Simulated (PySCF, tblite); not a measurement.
# C6H12BClO2: geometry, infrared bands and NMR shifts

Wanted: the infrared bands and NMR shifts of C6H12BClO2 (`OB(Cl)OCCC1CCC1`), by calculation.

Computed with tblite 0.8.0 and PySCF 2.14.0, with density-fitted response routines of our own, on a single molecule in the gas phase. Atoms count from 0, in the outputs and in this text.

## (1) Starting geometry

22 atoms, charge 0, multiplicity 1; geometry from: force field or distance geometry start.

Bonds of the start (Å): O0–B1 1.49, B1–Cl2 1.86, B1–O3 1.48, O3–C4 1.41, C4–C5 1.50, C5–C6 1.49, C6–C7 1.51, C7–C8 1.52, C8–C9 1.52, C9–C6 1.53, O0–H10 0.98, C4–H11 1.10, C4–H12 1.11, C5–H13 1.13, C5–H14 1.13, C6–H15 1.10, C7–H16 1.11, C7–H17 1.09, C8–H18 1.11, C8–H19 1.10, C9–H20 1.09, C9–H21 1.10.

## (2) Relaxing the molecule with GFN2-xTB

Job settings and geometry (Å):

```
{"job": {"kind": "relax", "xc": "GFN2-xTB", "basis": "xTB"}, "charge": 0, "multiplicity": 1}
O      3.458700    -0.645900     1.520400
B      3.180600     0.762800     1.112900
Cl     4.649600     1.900000     1.113300
O      1.959300     1.051900     0.334400
C      1.494900    -0.218500    -0.065300
C      0.243900    -0.147000    -0.888300
C     -0.938200     0.472600    -0.217400
C     -2.126700     0.479000    -1.152600
C     -3.022100    -0.159300    -0.107300
C     -1.731800    -0.550600     0.602400
H      4.418500    -0.782200     1.348900
H      1.447300    -0.896400     0.795500
H      2.293200    -0.623000    -0.725100
H     -0.012300    -1.207200    -1.170500
H      0.394900     0.374200    -1.877400
H     -0.791200     1.391500     0.378000
H     -1.956000    -0.223700    -1.991800
H     -2.445100     1.454000    -1.517200
H     -3.626900    -1.028400    -0.447600
H     -3.598100     0.528500     0.522700
H     -1.801800    -0.319200     1.669800
H     -1.501000    -1.593900     0.360600
```

The run is started by

```bash
> OMP_NUM_THREADS=1 python probes_run.py task.json out
```

This one command runs all jobs of the session in turn.

The program printed:

```text
step      E/eV     max force
  0    -896.09853    4.393
  1    -896.72545    2.657
  2    -897.05363    2.351
  3    -897.16668    0.862
  4    -897.24525    0.694
  5    -897.31388    0.960
  6    -897.37101    0.990
  7    -897.44874    0.617
  8    -897.48464    0.462
  9    -897.53249    0.506
 10    -897.57331    0.596
 11    -897.62006    0.651
 12    -897.67086    0.479
 13    -897.71417    0.427
 14    -897.74109    0.589
 15    -897.74889    1.033
 16    -897.77030    0.292
 17    -897.77978    0.305
 18    -897.79507    0.415
 19    -897.80967    0.396
 20    -897.82653    0.417
 21    -897.83967    0.270
 22    -897.84774    0.181
 23    -897.85216    0.153
 24    -897.85718    0.177
 25    -897.86150    0.167
 26    -897.86537    0.199
 27    -897.86931    0.191
 28    -897.87304    0.138
 29    -897.87594    0.130
 30    -897.87824    0.114
 31    -897.88042    0.103
 32    -897.88280    0.120
 33    -897.88557    0.118
 34    -897.88850    0.110
 35    -897.89116    0.105
 36    -897.89307    0.094
 37    -897.89423    0.077
 38    -897.89511    0.061
 39    -897.89608    0.067
 40    -897.89724    0.081
 41    -897.89845    0.075
 42    -897.89942    0.056
 43    -897.90010    0.062
 44    -897.90061    0.061
 45    -897.90110    0.050
 46    -897.90154    0.041
 47    -897.90188    0.045
 48    -897.90217    0.049
 49    -897.90252    0.044
 50    -897.90298    0.048
 51    -897.90352    0.046
 52    -897.90402    0.042
 53    -897.90443    0.044
 54    -897.90481    0.039
 55    -897.90522    0.043
 56    -897.90567    0.055
 57    -897.90616    0.061
 58    -897.90673    0.057
 59    -897.90738    0.051
 60    -897.90805    0.055
 61    -897.90863    0.053
 62    -897.90910    0.047
 63    -897.90955    0.046
 64    -897.91010    0.048
 65    -897.91079    0.071
 66    -897.91164    0.085
 67    -897.91256    0.077
 68    -897.91347    0.058
 69    -897.91414    0.044
 70    -897.91453    0.039
 71    -897.91478    0.039
 72    -897.91508    0.040
 73    -897.91543    0.039
 74    -897.91571    0.035
 75    -897.91596    0.037
 76    -897.91617    0.034
 77    -897.91635    0.028
 78    -897.91650    0.026
 79    -897.91664    0.024
 80    -897.91680    0.035
 81    -897.91701    0.045
 82    -897.91724    0.043
 83    -897.91746    0.029
 84    -897.91762    0.027
 85    -897.91774    0.029
 86    -897.91783    0.020
 87    -897.91791    0.019
 88    -897.91797    0.017
 89    -897.91802    0.017
 90    -897.91807    0.017
 91    -897.91812    0.012
 92    -897.91815    0.013
 93    -897.91817    0.008
```

Relaxation path: (not every step is listed)

```tsv
step	energy from step 0 (eV)	largest force (eV/Å)
0	0.0000	4.3929
1	-0.6269	2.6571
2	-0.9551	2.3512
3	-1.0682	0.8621
4	-1.1467	0.6945
5	-1.2154	0.9601
6	-1.2725	0.9902
7	-1.3502	0.6173
8	-1.3861	0.4621
16	-1.6718	0.2921
24	-1.7586	0.1769
32	-1.7843	0.1198
40	-1.7987	0.0810
48	-1.8036	0.0493
56	-1.8071	0.0546
64	-1.8116	0.0475
72	-1.8166	0.0401
80	-1.8183	0.0349
88	-1.8194	0.0169
89	-1.8195	0.0173
90	-1.8195	0.0175
91	-1.8196	0.0121
92	-1.8196	0.0127
93	-1.8196	0.0075
```

Close pairs (by a distance rule), those that changed most:

```tsv
bond	before (Å)	after (Å)	change (Å)
B1–O3	1.477	1.331	-0.145
O0–B1	1.493	1.348	-0.145
B1–Cl2	1.858	1.754	-0.103
C5–H14	1.128	1.092	-0.036
C5–H13	1.127	1.092	-0.035
C5–C6	1.494	1.522	+0.029
C6–C7	1.512	1.540	+0.028
O0–H10	0.984	0.957	-0.027
```

The end geometry stands in the next job.

## (3) Harmonic vibrations with GFN2-xTB

Job settings and geometry (Å):

```
{"job": {"kind": "ir", "xc": "GFN2-xTB", "basis": "xTB"}, "charge": 0, "multiplicity": 1}
O      3.908580    -0.408555     1.285876
B      3.172602     0.673306     0.963359
Cl     3.697487     2.285969     1.412192
O      2.023595     0.605087     0.294168
C      1.445109    -0.617588    -0.151181
C      0.259856    -0.306100    -1.059173
C     -0.876142     0.362148    -0.297035
C     -2.151781     0.655613    -1.108292
C     -2.987916    -0.079770    -0.050211
C     -1.696884    -0.540239     0.643976
H      4.724654    -0.262478     1.764827
H      1.121460    -1.190224     0.724466
H      2.204920    -1.200388    -0.682477
H     -0.087551    -1.240073    -1.505120
H      0.595336     0.356730    -1.859199
H     -0.486900     1.247027     0.207270
H     -2.157362     0.164491    -2.079530
H     -2.388779     1.708011    -1.246623
H     -3.624196    -0.876485    -0.429567
H     -3.591740     0.586285     0.561944
H     -1.625805    -0.303419     1.703332
H     -1.488954    -1.599962     0.505364
```

The program printed:

```text
mode    cm-1     km/mol
  1     -17.5      1.15
  2      31.6      0.59
  3      54.1      0.09
  4      60.5      0.14
  5     118.0      0.20
  6     148.7      1.49
  7     209.9      2.00
  8     251.3      7.08
  9     336.1      9.87
 10     371.0      1.63
 11     401.6      0.83
 12     469.2      3.71
 13     505.2     24.05
 14     534.9    165.36
 15     666.8      5.60
 16     683.1      3.36
 17     790.9      3.70
 18     817.8      0.29
 19     836.4     23.50
 20     877.2      4.93
 21     935.4    127.35
 22     967.6     47.11
 23     983.9     50.52
 24    1002.3      0.34
 25    1038.0      2.02
 26    1045.3      0.53
 27    1068.4     82.53
 28    1098.6    219.11
 29    1110.6     32.58
 30    1128.4    136.32
 31    1159.9     12.48
 32    1181.2      4.63
 33    1191.0      1.27
 34    1204.0      3.36
 35    1240.1      0.77
 36    1242.5      0.83
 37    1253.9      0.54
 38    1258.4      1.07
 39    1265.6      0.06
 40    1306.1     23.26
 41    1322.3    231.89
 42    1352.7     17.79
 43    1364.1    314.87
 44    1460.5      0.46
 45    1466.7      0.97
 46    1474.2      0.07
 47    1478.1      0.07
 48    1496.3      0.14
 49    2915.3     31.53
 50    2933.5     28.06
 51    2976.2     11.29
 52    2984.3     23.69
 53    2987.0     25.06
 54    2997.0     17.41
 55    3003.1      2.28
 56    3013.5     23.74
 57    3017.9     73.93
 58    3018.8     99.39
 59    3025.4     85.79
 60    3623.8     41.25
```

The strongest bands and the atoms that carry them (share of the mass-weighted mode):

```tsv
cm⁻¹	km/mol	atoms
535	165.4	H10 82 %, O0 13 %
935	127.3	H10 42 %, O3 13 %
1099	219.1	B1 19 %, O3 14 %, O0 13 %, C6 10 %
1128	136.3	C6 14 %, C4 13 %
1322	231.9	H11 24 %, H12 19 %, B1 16 %, C4 16 %
1364	314.9	B1 46 %, O3 17 %, H11 13 %
3019	99.4	H18 38 %, H16 37 %
3025	85.8	H19 59 %, H17 19 %, H20 11 %
```

## (4) Shielding tensors: PBE0/pcSseg-1

Settings changed since step 3:

```diff
@@ -1,2 +1,2 @@
-{"job": {"kind": "ir", "xc": "GFN2-xTB", "basis": "xTB"}, "charge": 0, "multiplicity": 1}
+{"job": {"kind": "nmr", "xc": "PBE0", "basis": "pcSseg-1"}, "charge": 0, "multiplicity": 1}
 O      3.908580    -0.408555     1.285876
```

With the program's defaults for keys left out, this is: GIAO PBE0/pcSseg-1 NMR shielding, non-relativistic, gas phase.

The program printed:

```text
coarse grid: 18840 points
cycle   1  E = -870.5663320388  dE =  1.410e+00  |g| = 8.588e-01  |ddm| = 4.121e+00
cycle   2  E = -870.4535044110  dE =  1.128e-01  |g| = 1.180e+00  |ddm| = 1.294e+00
cycle   3  E = -870.7073426274  dE = -2.538e-01  |g| = 9.415e-02  |ddm| = 7.732e-01
cycle   4  E = -870.7088731660  dE = -1.531e-03  |g| = 4.010e-02  |ddm| = 9.674e-02
cycle   5  E = -870.7091650783  dE = -2.919e-04  |g| = 1.242e-02  |ddm| = 3.523e-02
cycle   6  E = -870.7091922705  dE = -2.719e-05  |g| = 3.978e-03  |ddm| = 1.092e-02
cycle   7  E = -870.7091948030  dE = -2.532e-06  |g| = 1.002e-03  |ddm| = 2.797e-03
final grid: 177088 points
cycle   8  E = -870.7892363047  dE = -6.586e-05  |g| = 1.297e-02  |ddm| = 3.898e-02
cycle   9  E = -870.7892111191  dE =  2.519e-05  |g| = 1.729e-02  |ddm| = 2.152e-02
cycle  10  E = -870.7892718608  dE = -6.074e-05  |g| = 1.291e-03  |ddm| = 1.219e-02
cycle  11  E = -870.7892721763  dE = -3.154e-07  |g| = 4.051e-04  |ddm| = 1.240e-03
cycle  12  E = -870.7892722062  dE = -2.996e-08  |g| = 1.123e-04  |ddm| = 3.383e-04
cycle  13  E = -870.7892722083  dE = -2.055e-09  |g| = 3.936e-05  |ddm| = 8.883e-05
cycle  14  E = -870.7892722085  dE = -2.669e-10  |g| = 8.478e-06  |ddm| = 2.824e-05
converged SCF energy = -870.7892722085

GIAO shielding tensors (ppm)
atom      isotropic    diamagn.    paramagn.     s11        s22        s33       span
  0 O      208.752     385.002    -176.250    116.714    253.101    256.440    139.726
  1 B       78.593     194.720    -116.127     66.843     81.194     87.743     20.900
  2 Cl     884.256    1148.129    -263.873    746.311    864.080   1042.376    296.065
  3 O      213.602     398.317    -184.715    105.192    250.613    285.001    179.809
  4 C      121.752     245.452    -123.701     93.591    108.457    163.207     69.616
  5 C      142.600     246.935    -104.335    127.916    141.689    158.195     30.278
  6 C      157.396     244.680     -87.284    139.715    160.355    172.118     32.404
  7 C      159.901     250.126     -90.225    145.670    151.178    182.856     37.186
  8 C      170.771     253.603     -82.832    160.923    167.224    184.164     23.241
  9 C      160.202     247.886     -87.684    144.164    154.600    181.841     37.676
 10 H       27.361      27.639      -0.278     21.032     24.126     36.926     15.893
 11 H       27.839      32.114      -4.275     22.898     28.934     31.684      8.786
 12 H       27.505      29.945      -2.440     21.549     29.247     31.720     10.171
 13 H       30.519      32.211      -1.692     26.195     30.219     35.143      8.948
 14 H       29.778      31.302      -1.524     25.926     29.100     34.308      8.382
 15 H       28.837      32.637      -3.800     23.848     29.656     33.006      9.157
 16 H       30.027      30.886      -0.859     26.686     28.882     34.514      7.828
 17 H       29.423      30.175      -0.753     26.060     26.821     35.387      9.328
 18 H       29.808      29.308       0.499     26.110     26.679     36.634     10.525
 19 H       29.659      29.741      -0.082     26.554     26.836     35.586      9.032
 20 H       29.458      31.338      -1.881     25.637     27.979     34.757      9.120
 21 H       30.209      31.891      -1.682     26.572     29.967     34.089      7.517
```

Wall time 2 min (1 thread of Arm Neoverse N1, shared host); peak memory 1.1 GiB.

Shifts follow as δ = σ(reference) − σ, with reference shieldings (ppm) from runs at the same level and on the same kind of geometry: ¹H TMS 31.72, ¹³C TMS 186.9, ¹⁷O H2O 336.1, ¹¹B BF3·OEt2 100.1, ³⁵Cl HCl 950. The references are single molecules in the gas phase, so shifts against H2O, NH3, PH3, H3PO4 or CFCl3 are not on the usual liquid scales and can be off by tens of ppm. Atoms listed in one row are averaged.

```tsv
atoms	environment	σ (ppm)	δ (ppm)	δ scaled to CDCl3
C4	sp3 CH2 bonded to O	121.8	65.2	61.7
C5	sp3 CH2	142.6	44.3	41.3
C6	sp3 CH in a ring	157.4	29.5	26.9
C7, C9	sp3 CH2 in a ring	160.1	26.9	24.3
C8	sp3 CH2 in a ring	170.8	16.2	13.9
H10	hydrogen on an oxygen bonded to B	27.36	4.36	–
H11, H12	hydrogen on an sp3 CH2 bonded to O	27.67	4.05	3.92
H15	hydrogen on an sp3 CH in a ring	28.84	2.88	2.82
H17, H20	hydrogen on an sp3 CH2 in a ring	29.44	2.28	2.25
H19	hydrogen on an sp3 CH2 in a ring	29.66	2.06	2.05
H18	hydrogen on an sp3 CH2 in a ring	29.81	1.91	1.91
H16, H21	hydrogen on an sp3 CH2 in a ring	30.12	1.60	1.61
H13, H14	hydrogen on an sp3 CH2	30.15	1.57	1.58
O0	oxygen bonded to B, H	208.8	127.3	–
O3	oxygen bonded to C, B	213.6	122.5	–
B1	boron bonded to Cl, 2 O	78.6	21.5	–
Cl2	chlorine bonded to B	884	66	–
```

The scaled column applies a straight-line fit of computed shieldings to shifts measured in CDCl3, with any fitted terms for Cl, Br or S neighbours (root-mean-square error 0.16 ppm for H, 1.9 ppm for C).

The run also stored atomic charges by several schemes (e):

```tsv
atoms	Mulliken	IAO	Hirshfeld	ESP fit
O0	-0.40	-0.55	-0.25	-0.66
B1	0.57	0.45	0.25	0.60
Cl2	-0.28	-0.14	-0.13	-0.26
O3	-0.49	-0.40	-0.17	-0.41
C4	0.08	-0.04	0.02	0.39
C5	-0.15	-0.26	-0.07	-0.72
C6	-0.38	-0.11	-0.02	0.51
C7, C9	-0.14	-0.27	-0.07	-0.14
C8	-0.23	-0.26	-0.07	-0.12
```

Mayer bond orders: O0–B1 1.23, B1–Cl2 1.02, B1–O3 1.22, O3–C4 0.83, C4–C5 1.06, C5–C6 1.00, C6–C7 1.01, C7–C8 1.05, C8–C9 1.06, C9–C6 1.00.

Ring of atoms C6, C7, C8, C9: NICS(0) 1.2, NICS(1) 0.3, NICS(1)zz 5.1 ppm (means of both faces).

Orbitals, density, ELF and potential are computed afterwards from the orbital file.

Frontier orbitals at PBE0/pcSseg-1, with the share of their density that lies nearest to each atom:

```tsv
orbital	energy (eV)	lies on
HOMO	-8.31	C6 18 %; C7, C8 about 13 % each; C5, C9 about 10 % each
LUMO	1.19	H10 40 %; O0 12 %; B1 11 %
```

ELF in a plane through or near 7 of the atoms.

Ten even steps from ' ' (0.00) to '@' (1.00):
```
                                                        
                                                        
                                                        
                            ..####::                    
                            ++@@@@**                    
                            **@@@@##                    
        --::::==..          --@@@@**--::..              
      **%%##**##--    ....  ..++..++##====::            
      %%@@@@==##--  ..++++  ..**::**####@@@@--          
      ++%%%%--##::  --##++  ..****--==%%@@@@==          
        --++%%##....==..**==++==::  ::++%%%%::          
          --##==  ..++--@@++++++..  ..  ....            
          ..::    --##**##::--**  ..##--                
                  --**::::++##**  ::@@##                
                  ..::  ..====--  ..%%##                
                          ..        ..                  
                                                        
                                                        
                                                        
                                                        
```
The map spans 15.2 Å across and 9.3 Å up, centred on the molecule. Atoms in the plane (x, y in Å): O0 (-4.1, 0.4), C4 (-1.4, -0.5), C5 (0.0, -1.1), C9 (1.5, 1.0), H10 (-5.0, 0.7), H18 (3.6, 0.4), H20 (1.2, 2.0).

log10 of the density (e/Å³) in the same plane.

Values, 10 rows by 14 columns:
```
-4.0 -4.0 -4.0 -4.0 -4.0 -4.0 -4.0 -4.0 -4.0 -4.0 -4.0 -4.0 -4.0 -4.0
-4.0 -4.0 -4.0 -4.0 -4.0 -4.0 -4.0 -3.1 -2.6 -3.3 -4.0 -4.0 -4.0 -4.0
-4.0 -4.0 -4.0 -3.3 -3.5 -4.0 -3.3 -1.8 -0.9 -2.0 -2.6 -3.5 -4.0 -4.0
-4.0 -3.7 -1.6 -1.2 -1.6 -2.4 -2.2 -1.2  0.2 -0.7 -1.2 -2.4 -4.0 -4.0
-4.0 -2.9 -0.3  0.8 -0.5 -0.9 -0.8 -0.9  0.4  0.1  0.0 -1.8 -3.6 -4.0
-4.0 -3.4 -1.1  0.2 -0.8  0.0  0.0 -0.3 -0.5 -0.6 -0.5 -2.0 -3.8 -4.0
-4.0 -4.0 -2.6 -1.8 -1.7 -0.3 -0.1  0.4 -1.1 -0.9 -1.9 -3.2 -4.0 -4.0
-4.0 -4.0 -4.0 -3.6 -2.6 -1.6 -1.1 -0.6 -1.6 -1.4 -2.4 -4.0 -4.0 -4.0
-4.0 -4.0 -4.0 -4.0 -4.0 -3.3 -2.4 -2.2 -2.8 -3.0 -3.6 -4.0 -4.0 -4.0
-4.0 -4.0 -4.0 -4.0 -4.0 -4.0 -4.0 -3.9 -4.0 -4.0 -4.0 -4.0 -4.0 -4.0
```
The map spans 15.2 Å across and 9.3 Å up, centred on the molecule. Atoms in the plane (x, y in Å): O0 (-4.1, 0.4), C4 (-1.4, -0.5), C5 (0.0, -1.1), C9 (1.5, 1.0), H10 (-5.0, 0.7), H18 (3.6, 0.4), H20 (1.2, 2.0).

On the surface of density 0.002 e/bohr³ the electrostatic potential runs from -1.06 V near O3 to 2.37 V near H10.

## (5) Outcome

| quantity | value |
| --- | --- |
| strongest single infrared mode (GFN2-xTB) | 1364 cm⁻¹, 315 km/mol |
| zero-point energy (GFN2-xTB) | 112.6 kcal/mol |
| ¹³C shifts against TMS (PBE0/pcSseg-1, means over atoms taken as alike) | 65.2, 44.3, 29.5, 26.9, 16.2 ppm |
| ¹H shifts against TMS (PBE0/pcSseg-1, means over atoms taken as alike) | 4.36, 4.05, 2.88, 2.28, 2.06, 1.91, 1.60, 1.57 ppm |
| ¹⁷O shifts against H2O (PBE0/pcSseg-1) | 127.3, 122.5 ppm |
| ¹¹B shifts against BF3·OEt2 (PBE0/pcSseg-1) | 21.5 ppm |
| ³⁵Cl shifts against HCl (PBE0/pcSseg-1) | 66 ppm |
| surface potential, least and greatest | -1.06 V and 2.37 V |

In words: Relaxing lowered the energy by 1.820 eV in 93 steps; the close pair that moved most is B1–O3, from 1.477 to 1.331 Å. The lowest mode is slightly imaginary (18i cm⁻¹), a soft motion within the noise of the Hessian, so the minimum is not strictly shown. The strongest single mode, at 1364 cm⁻¹, is spread over several atoms, B1, O3, H11 among them. GFN2-xTB is a fitted tight-binding method: band positions and strengths are rough. Its intensities can rank the bands wrongly. The most deshielded carbon is C4 (sp3 CH2 bonded to O), at 65.2 ppm: deshielded by the electronegative neighbour. At PBE0/pcSseg-1: Shielding is most anisotropic at Cl2 (span 296 ppm, paramagnetic term -264 ppm).
